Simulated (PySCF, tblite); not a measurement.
**C₄H₉GeNO₂: geometry, infrared bands and NMR shifts**

Wanted: the infrared bands and NMR shifts of C₄H₉GeNO₂ (`CC[O][GeH2]/[N]=C/C=O`), by calculation.

The runs use tblite 0.8.0 and PySCF 2.14.0, with density-fitted response routines of our own; the level of theory stands in each step. All values are computed, except where a source is named. Atoms are numbered from 0 throughout.

## 1. The starting structure

17 atoms, charge 0, multiplicity 1; geometry from: force field or distance geometry start.

Bonds of the start (Å): C0–C1 1.52, C1–O2 1.43, O2–Ge3 1.80, Ge3–N4 1.85, N4–C5 1.29, C5–C6 1.48, C6–O7 1.27, C0–H8 1.11, C0–H9 1.13, C0–H10 1.11, C1–H11 1.10, C1–H12 1.11, Ge3–H13 1.56, Ge3–H14 1.54, C5–H15 1.08, C6–H16 1.09.

## 2. Relaxing the molecule with GFN2-xTB

Job settings and geometry (Å):

```
{"job": {"kind": "relax", "xc": "GFN2-xTB", "basis": "xTB"}, "charge": 0, "multiplicity": 1}
C     -3.420600    -0.818600     0.095600
C     -2.168500    -0.043800    -0.283900
O     -1.124500    -0.291000     0.662200
Ge     0.254200     0.695900     0.052400
N      1.863300    -0.202900     0.172400
C      3.016400     0.364200     0.132600
C      4.219500    -0.486200     0.225500
O      5.387800     0.019500     0.209300
H     -3.384700    -1.000100     1.185800
H     -4.301500    -0.157700    -0.162100
H     -3.550200    -1.752500    -0.486100
H     -1.792000    -0.391000    -1.261900
H     -2.446200     1.027500    -0.251100
H      0.379200     1.946900     0.978700
H     -0.083400     1.221900    -1.358700
H      3.081600     1.440900     0.055400
H      4.062700    -1.561200     0.323100
```

Run with:

```console
$ OMP_NUM_THREADS=1 python probes_run.py task.json out
```

This one command runs all jobs of the session in turn.

Standard output:

```text
step      E/eV     max force
  0    -709.03864    4.597
  1    -709.20110    5.453
  2    -709.37914    0.844
  3    -709.42266    0.615
  4    -709.47594    0.526
  5    -709.49709    0.418
  6    -709.53191    0.391
  7    -709.54263    0.279
  8    -709.55866    0.284
  9    -709.56918    0.260
 10    -709.58080    0.243
 11    -709.59239    0.269
 12    -709.60735    0.372
 13    -709.62500    0.419
 14    -709.64387    0.392
 15    -709.65907    0.316
 16    -709.67235    0.309
 17    -709.68824    0.298
 18    -709.70424    0.304
 19    -709.71721    0.269
 20    -709.72642    0.237
 21    -709.73316    0.183
 22    -709.73839    0.170
 23    -709.74337    0.195
 24    -709.74924    0.214
 25    -709.75689    0.264
 26    -709.76608    0.259
 27    -709.77541    0.240
 28    -709.78325    0.256
 29    -709.78939    0.302
 30    -709.79634    0.255
 31    -709.80289    0.163
 32    -709.80939    0.124
 33    -709.81215    0.146
 34    -709.81587    0.175
 35    -709.81841    0.144
 36    -709.82060    0.113
 37    -709.82239    0.106
 38    -709.82477    0.156
 39    -709.82809    0.173
 40    -709.83232    0.142
 41    -709.83501    0.126
 42    -709.83746    0.118
 43    -709.83915    0.116
 44    -709.84069    0.099
 45    -709.84229    0.104
 46    -709.84394    0.091
 47    -709.84538    0.079
 48    -709.84660    0.077
 49    -709.84783    0.099
 50    -709.84952    0.121
 51    -709.85158    0.122
 52    -709.85357    0.100
 53    -709.85533    0.086
 54    -709.85703    0.097
 55    -709.85897    0.106
 56    -709.86127    0.117
 57    -709.86324    0.090
 58    -709.86467    0.124
 59    -709.86591    0.085
 60    -709.86731    0.092
 61    -709.86850    0.156
 62    -709.87046    0.147
 63    -709.87224    0.141
 64    -709.87398    0.100
 65    -709.87536    0.090
 66    -709.87637    0.088
 67    -709.87718    0.069
 68    -709.87804    0.088
 69    -709.87893    0.077
 70    -709.87995    0.081
 71    -709.88096    0.125
 72    -709.88199    0.131
 73    -709.88296    0.099
 74    -709.88387    0.077
 75    -709.88464    0.054
 76    -709.88521    0.048
 77    -709.88566    0.042
 78    -709.88605    0.045
 79    -709.88637    0.041
 80    -709.88660    0.048
 81    -709.88681    0.043
 82    -709.88706    0.044
 83    -709.88744    0.041
 84    -709.88777    0.054
 85    -709.88806    0.050
 86    -709.88823    0.030
 87    -709.88833    0.025
 88    -709.88839    0.022
 89    -709.88844    0.016
 90    -709.88847    0.014
 91    -709.88850    0.018
 92    -709.88853    0.018
 93    -709.88857    0.018
 94    -709.88863    0.024
 95    -709.88872    0.031
 96    -709.88886    0.035
 97    -709.88904    0.047
 98    -709.88924    0.046
 99    -709.88944    0.032
100    -709.88968    0.052
101    -709.89004    0.068
102    -709.89065    0.074
103    -709.89146    0.140
104    -709.89210    0.109
105    -709.89016    0.467
106    -709.89305    0.138
107    -709.89290    0.169
108    -709.89418    0.072
109    -709.89495    0.090
110    -709.89559    0.167
111    -709.89684    0.149
112    -709.89848    0.104
113    -709.89888    0.382
114    -709.90304    0.143
115    -709.90816    0.218
116    -709.89932    0.772
117    -709.91485    0.156
118    -709.91660    0.390
119    -709.92184    0.109
120    -709.92331    0.290
121    -709.92547    0.105
122    -709.92642    0.112
123    -709.92775    0.067
124    -709.92859    0.070
125    -709.92914    0.131
126    -709.92974    0.045
127    -709.93080    0.103
128    -709.93172    0.096
129    -709.93331    0.091
130    -709.93521    0.123
131    -709.93713    0.104
132    -709.93967    0.135
133    -709.94247    0.233
134    -709.94493    0.313
135    -709.94895    0.129
136    -709.95307    0.082
137    -709.95591    0.102
138    -709.95833    0.125
139    -709.96081    0.121
140    -709.96257    0.133
141    -709.96354    0.098
142    -709.96451    0.126
143    -709.96539    0.078
144    -709.96638    0.064
145    -709.96744    0.087
146    -709.96883    0.108
147    -709.97081    0.100
148    -709.97232    0.135
149    -709.97425    0.146
150    -709.97611    0.168
151    -709.97839    0.264
152    -709.97970    0.174
153    -709.98097    0.154
154    -709.98228    0.093
155    -709.98407    0.065
156    -709.98597    0.091
157    -709.98845    0.152
158    -709.99068    0.146
159    -709.99280    0.180
160    -709.99497    0.117
161    -709.99758    0.109
162    -710.00012    0.161
163    -710.00268    0.214
164    -710.00685    0.222
165    -710.01071    0.186
166    -710.01323    0.208
167    -710.01552    0.101
168    -710.01723    0.093
169    -710.01891    0.108
170    -710.02029    0.111
171    -710.02106    0.100
172    -710.02167    0.051
173    -710.02207    0.042
174    -710.02245    0.036
175    -710.02279    0.045
176    -710.02307    0.049
177    -710.02326    0.033
178    -710.02341    0.033
179    -710.02353    0.023
180    -710.02363    0.022
181    -710.02372    0.027
182    -710.02380    0.028
183    -710.02390    0.020
184    -710.02401    0.025
185    -710.02415    0.024
186    -710.02432    0.028
187    -710.02452    0.031
188    -710.02476    0.031
189    -710.02503    0.042
190    -710.02536    0.053
191    -710.02571    0.053
192    -710.02604    0.063
193    -710.02632    0.037
194    -710.02655    0.068
195    -710.02677    0.040
196    -710.02701    0.045
197    -710.02719    0.043
198    -710.02738    0.034
199    -710.02753    0.036
200    -710.02772    0.031
201    -710.02784    0.028
202    -710.02797    0.024
203    -710.02805    0.030
204    -710.02813    0.027
205    -710.02821    0.031
206    -710.02830    0.025
207    -710.02840    0.036
208    -710.02850    0.029
209    -710.02858    0.040
210    -710.02865    0.032
211    -710.02872    0.035
212    -710.02877    0.019
213    -710.02880    0.024
214    -710.02882    0.012
215    -710.02883    0.015
216    -710.02886    0.013
217    -710.02889    0.018
218    -710.02892    0.012
219    -710.02894    0.010
220    -710.02896    0.013
221    -710.02897    0.014
222    -710.02898    0.015
223    -710.02901    0.017
224    -710.02903    0.016
225    -710.02905    0.018
226    -710.02907    0.013
227    -710.02910    0.014
228    -710.02913    0.015
229    -710.02917    0.015
230    -710.02919    0.017
231    -710.02922    0.016
232    -710.02924    0.015
233    -710.02929    0.019
234    -710.02939    0.025
235    -710.02956    0.033
236    -710.02980    0.051
237    -710.03007    0.056
238    -710.03039    0.042
239    -710.03071    0.048
240    -710.03095    0.039
241    -710.03108    0.084
242    -710.03140    0.031
243    -710.03156    0.019
244    -710.03178    0.022
245    -710.03189    0.025
246    -710.03203    0.026
247    -710.03216    0.018
248    -710.03223    0.038
249    -710.03232    0.022
250    -710.03240    0.022
251    -710.03247    0.032
252    -710.03254    0.022
253    -710.03260    0.013
254    -710.03259    0.047
255    -710.03268    0.014
256    -710.03270    0.010
```

The steps of the relaxation: (not every step is listed)

```
step  energy from step 0 (eV)  largest force (eV/Å)
   0                   0.0000                4.5975
   1                  -0.1625                5.4527
   2                  -0.3405                0.8441
   3                  -0.3840                0.6149
   4                  -0.4373                0.5265
   5                  -0.4584                0.4184
   6                  -0.4933                0.3909
   7                  -0.5040                0.2792
   8                  -0.5200                0.2837
  32                  -0.7708                0.1240
  56                  -0.8226                0.1168
  80                  -0.8480                0.0475
 104                  -0.8535                0.1085
 128                  -0.8931                0.0955
 152                  -0.9411                0.1744
 176                  -0.9844                0.0485
 200                  -0.9891                0.0315
 224                  -0.9904                0.0164
 248                  -0.9936                0.0384
 251                  -0.9938                0.0324
 252                  -0.9939                0.0220
 253                  -0.9940                0.0126
 254                  -0.9940                0.0474
 255                  -0.9940                0.0140
 256                  -0.9941                0.0102
```

Distances of close pairs at the start and the end, largest changes first:

```
   bond  before (Å)  after (Å)  change (Å)
  C6–O7       1.273      1.200      -0.073
 O2–Ge3       1.802      1.741      -0.061
Ge3–H13       1.562      1.505      -0.056
  C0–H9       1.131      1.087      -0.044
Ge3–H14       1.543      1.500      -0.043
  N4–C5       1.286      1.256      -0.030
 C0–H10       1.108      1.088      -0.020
  C1–O2       1.430      1.412      -0.018
```

The next job starts from the end point, and lists it.

## 3. Infrared spectrum with GFN2-xTB

Job settings and geometry (Å):

```
{"job": {"kind": "ir", "xc": "GFN2-xTB", "basis": "xTB"}, "charge": 0, "multiplicity": 1}
C     -1.671669    -1.145750     0.080234
C     -2.245034     0.091296    -0.591626
O     -1.253654     0.986049    -1.050112
Ge     0.019664     1.790769    -0.176542
N      1.143172     0.495430     0.492733
C      2.271118     0.090659     0.116334
C      2.899664    -1.063588     0.814520
O      3.978005    -1.511020     0.535555
H     -1.123637    -0.854709     0.975252
H     -2.474818    -1.826358     0.351500
H     -0.985983    -1.651551    -0.595993
H     -2.816457    -0.192894    -1.482372
H     -2.921405     0.606759     0.100758
H     -0.490322     2.474573     1.063871
H      0.522973     2.682364    -1.272927
H      2.867095     0.517895    -0.697675
H      2.274290    -1.477893     1.625505
```

Standard output:

```text
mode    cm-1     km/mol
  1      20.4      0.58
  2      36.8      0.59
  3      71.0      2.30
  4      98.2      8.04
  5     114.9      5.23
  6     129.8      3.39
  7     159.9      3.42
  8     248.8      2.92
  9     260.7     31.16
 10     285.2      1.87
 11     400.4     69.83
 12     437.9     17.20
 13     480.1    101.60
 14     519.6    136.14
 15     621.0     14.34
 16     669.9     14.01
 17     680.5    239.97
 18     748.2    183.46
 19     778.2     15.02
 20     832.9      1.34
 21     935.2     26.22
 22     946.5      0.80
 23    1050.5     40.69
 24    1093.8     27.03
 25    1102.7     92.92
 26    1148.8     22.19
 27    1258.9      5.34
 28    1259.6     21.24
 29    1333.5      6.32
 30    1335.2     13.53
 31    1396.4      8.50
 32    1472.8      4.11
 33    1479.9      2.34
 34    1487.5      3.94
 35    1698.8      8.84
 36    1766.7    312.94
 37    1923.7    190.80
 38    1983.8    478.35
 39    2804.6     70.28
 40    2865.9     75.19
 41    2892.3     56.53
 42    2924.8     45.63
 43    3015.0     29.43
 44    3033.3     21.44
 45    3038.9     38.75
```

The strongest bands and the atoms that carry them (share of the mass-weighted mode):

```
cm⁻¹  km/mol                                 atoms
 480   101.6            O2 36 %, Ge3 22 %, C1 21 %
 520   136.1  H14 26 %, O2 23 %, H13 16 %, N4 12 %
 680   240.0                    H13 54 %, H14 32 %
 748   183.5                    H13 51 %, H14 45 %
1103    92.9             C1 35 %, O2 21 %, H9 17 %
1767   312.9                      C6 56 %, O7 39 %
1924   190.8                    H13 72 %, H14 27 %
1984   478.4                    H14 72 %, H13 27 %
```

## 4. Nuclear shieldings: PBE0/pcSseg-1

Settings changed since step 3:

```diff
@@ -1,2 +1,2 @@
-{"job": {"kind": "ir", "xc": "GFN2-xTB", "basis": "xTB"}, "charge": 0, "multiplicity": 1}
+{"job": {"kind": "nmr", "xc": "PBE0", "basis": "pcSseg-1"}, "charge": 0, "multiplicity": 1}
 C     -1.671669    -1.145750     0.080234
```

Level: GIAO PBE0/pcSseg-1 NMR shielding, non-relativistic, gas phase.

Standard output:

```text
coarse grid: 65864 points
cycle   1  E = -2438.8408672651  dE =  4.225e-01  |g| = 1.327e+00  |ddm| = 3.802e+00
cycle   2  E = -2438.2067939940  dE =  6.341e-01  |g| = 2.228e+00  |ddm| = 2.662e+00
cycle   3  E = -2439.0579041033  dE = -8.511e-01  |g| = 3.731e-01  |ddm| = 2.133e+00
cycle   4  E = -2439.0803398657  dE = -2.244e-02  |g| = 1.298e-01  |ddm| = 3.416e-01
cycle   5  E = -2439.0822589908  dE = -1.919e-03  |g| = 6.478e-02  |ddm| = 1.297e-01
cycle   6  E = -2439.0831120678  dE = -8.531e-04  |g| = 1.006e-02  |ddm| = 5.411e-02
cycle   7  E = -2439.0831299445  dE = -1.788e-05  |g| = 3.931e-03  |ddm| = 1.039e-02
cycle   8  E = -2439.0831327830  dE = -2.838e-06  |g| = 1.072e-03  |ddm| = 3.393e-03
final grid: 139632 points
cycle   9  E = -2439.0831360787  dE =  4.195e-07  |g| = 1.958e-03  |ddm| = 2.710e-03
cycle  10  E = -2439.0831341317  dE =  1.947e-06  |g| = 3.712e-03  |ddm| = 3.840e-03
cycle  11  E = -2439.0831367891  dE = -2.657e-06  |g| = 2.692e-04  |ddm| = 2.603e-03
cycle  12  E = -2439.0831368039  dE = -1.477e-08  |g| = 3.972e-05  |ddm| = 2.195e-04
cycle  13  E = -2439.0831368042  dE = -2.942e-10  |g| = 1.210e-05  |ddm| = 4.090e-05
converged SCF energy = -2439.0831368042

GIAO shielding tensors (ppm)
atom      isotropic    diamagn.    paramagn.     s11        s22        s33       span
  0 C      162.218     251.963     -89.745    143.763    163.074    179.816     36.053
  1 C      118.443     241.369    -122.926     86.186    102.105    167.040     80.854
  2 O      274.438     403.246    -128.808    220.478    254.643    348.194    127.716
  3 Ge    1350.364    2756.910   -1406.546   1297.228   1338.365   1415.499    118.271
  4 N     -198.886     335.654    -534.540   -653.682   -201.067    258.091    911.773
  5 C       11.376     252.717    -241.341    -86.334     19.553    100.910    187.243
  6 C      -13.046     251.933    -264.979   -106.937     -4.083     71.882    178.819
  7 O     -401.001     391.746    -792.747  -1081.029   -486.075    364.100   1445.129
  8 H       29.866      33.400      -3.534     25.936     30.245     33.417      7.481
  9 H       30.632      29.650       0.982     26.609     27.585     37.702     11.093
 10 H       30.511      33.181      -2.671     27.353     29.083     35.095      7.742
 11 H       27.332      28.257      -0.924     21.936     26.875     33.187     11.251
 12 H       27.467      28.978      -1.511     22.404     27.211     32.787     10.383
 13 H       25.875      29.034      -3.159     20.112     20.828     36.686     16.574
 14 H       26.241      29.013      -2.773     19.335     21.325     38.062     18.727
 15 H       23.336      30.742      -7.406     20.277     22.051     27.679      7.402
 16 H       22.384      29.006      -6.622     20.899     21.581     24.672      3.773
```

Run time: 2.4 min. Hardware: 1 thread of AMD EPYC, shared host; peak memory 1 GiB.

The references, computed at this level on geometries of the same kind, shield at (ppm): 1H TMS 31.72, 13C TMS 186.9, 15N NH3 267.7, 17O H2O 336.1, 73Ge GeMe4 1331. Their shielding less the atom's gives the shift. The references are single molecules in the gas phase, so shifts against H2O, NH3, PH3, H3PO4 or CFCl3 are not on the usual liquid scales and can be off by tens of ppm. Atoms listed in one row are averaged.

```
      atoms                              environment  σ (ppm)  δ (ppm)
         C6                 aldehyde carbonyl carbon    -13.0    200.0
         C5                               C=N carbon     11.4    175.5
         C1                      sp3 CH2 bonded to O    118.4     68.5
         C0                            methyl carbon    162.2     24.7
        H16  hydrogen on an aldehyde carbonyl carbon    22.38     9.33
        H15                 hydrogen on a C=N carbon    23.34     8.38
   H13, H14   hydrogen on a germanium bonded to N, O    26.06     5.66
   H11, H12       hydrogen on an sp3 CH2 bonded to O    27.40     4.32
H8, H9, H10              hydrogen on a methyl carbon    30.34     1.38
         O7                          aldehyde oxygen   -401.0    737.1
         O2                   oxygen bonded to C, Ge    274.4     61.6
        Ge3            germanium bonded to N, O, 2 H     1350      -19
         N4                           imine nitrogen   -198.9    466.6
```

The run also stored atomic charges by several schemes (e):

```
atoms  Mulliken    IAO  Hirshfeld  ESP fit
   C0     -0.33  -0.44      -0.13    -0.18
   C1      0.06  -0.04       0.00     0.39
   O2     -0.72  -0.62      -0.24    -0.55
  Ge3      0.88   0.97       0.46     0.73
   N4     -0.63  -0.48      -0.21    -0.60
   C5      0.10   0.01       0.05     0.33
   C6      0.26   0.24       0.13     0.37
   O7     -0.33  -0.36      -0.21    -0.42
```

Mayer bond orders: C0–C1 1.06, C1–O2 0.89, O2–Ge3 0.88, Ge3–N4 0.79, N4–C5 1.84, C5–C6 0.95, C6–O7 2.00.

Orbitals, density, ELF and potential are computed afterwards from the orbital file.

Frontier orbitals at PBE0/pcSseg-1, with the share of their density that lies nearest to each atom:

```
orbital  energy (eV)                                   lies on
   HOMO        -7.25                 N4 38 %; O7 20 %; H15 9 %
   LUMO        -2.56  N4 26 %; O7 21 %; C5, C6 about 20 % each
```

ELF in a plane through or near 6 of the atoms.

Values, 10 rows by 14 columns:
```
0.00 0.00 0.00 0.00 0.00 0.00 0.00 0.00 0.00 0.00 0.00 0.00 0.00 0.00
0.00 0.00 0.00 0.00 0.00 0.00 0.11 0.27 0.01 0.00 0.00 0.00 0.00 0.00
0.00 0.00 0.00 0.00 0.00 0.03 0.90 0.95 0.16 0.00 0.00 0.00 0.00 0.00
0.00 0.00 0.00 0.02 0.07 0.04 0.32 0.71 0.27 0.42 0.00 0.00 0.00 0.00
0.00 0.00 0.00 0.04 0.64 0.73 0.84 0.17 0.76 0.37 0.38 0.02 0.00 0.00
0.00 0.03 0.56 0.58 0.95 0.47 0.66 0.02 0.30 0.18 0.54 0.02 0.00 0.00
0.00 0.10 0.87 0.68 0.73 0.14 0.01 0.25 0.34 0.75 0.04 0.00 0.00 0.00
0.00 0.00 0.20 0.04 0.05 0.03 0.00 0.05 0.28 0.99 0.78 0.00 0.00 0.00
0.00 0.00 0.00 0.00 0.00 0.00 0.00 0.00 0.00 0.02 0.00 0.00 0.00 0.00
0.00 0.00 0.00 0.00 0.00 0.00 0.00 0.00 0.00 0.00 0.00 0.00 0.00 0.00
```
The map spans 13.5 Å across and 11.1 Å up, centred on the molecule. Atoms in the plane (x, y in Å): C0 (1.5, -1.3), C1 (2.3, -0.1), Ge3 (0.2, 1.8), C5 (-2.2, 0.4), C6 (-3.1, -0.8), H9 (2.2, -2.2).

On the surface of density 0.002 e/bohr³ the electrostatic potential runs from -1.39 V near O7 to 1.52 V near Ge3.

## 5. Outcome

```
                                                              quantity                             value
                             strongest single infrared mode (GFN2-xTB)             1984 cm⁻¹, 478 km/mol
                                          zero-point energy (GFN2-xTB)                     75.5 kcal/mol
                                13C shifts against TMS (PBE0/pcSseg-1)      200.0, 175.5, 68.5, 24.7 ppm
1H shifts against TMS (PBE0/pcSseg-1, means over atoms taken as alike)  9.33, 8.38, 5.66, 4.32, 1.38 ppm
                                17O shifts against H2O (PBE0/pcSseg-1)                   737.1, 61.6 ppm
                             73Ge shifts against GeMe4 (PBE0/pcSseg-1)                           -19 ppm
                                15N shifts against NH3 (PBE0/pcSseg-1)                         466.6 ppm
                                 surface potential, least and greatest                -1.39 V and 1.52 V
```

What this shows: Relaxing lowered the energy by 0.994 eV in 256 steps; the close pair that moved most is C6–O7, from 1.273 to 1.200 Å. No mode is imaginary among the 45: a minimum at this level. The strongest single mode, at 1984 cm⁻¹, moves mainly H14. GFN2-xTB is a fitted tight-binding method: band positions and strengths are rough. Its intensities can rank the bands wrongly. C6 (aldehyde carbonyl carbon) lies farthest downfield among carbon, at 200.0 ppm; the double bond to the heteroatom, with no lone-pair donor beside it, deshields it most. H16 (hydrogen on an aldehyde carbonyl carbon) lies farthest downfield among hydrogen, at 9.33 ppm; the formyl region, downfield of aromatic protons. At PBE0/pcSseg-1: The widest tensor belongs to O7: span 1445 ppm, with a paramagnetic part of -793 ppm. By nearest atom (PBE0/pcSseg-1), the HOMO sits on N4 38 %; O7 20 % and the LUMO on N4 26 %; O7 21 %. Spin-orbit coupling is left out, which matters for shieldings and couplings at and beside the heavy atoms.
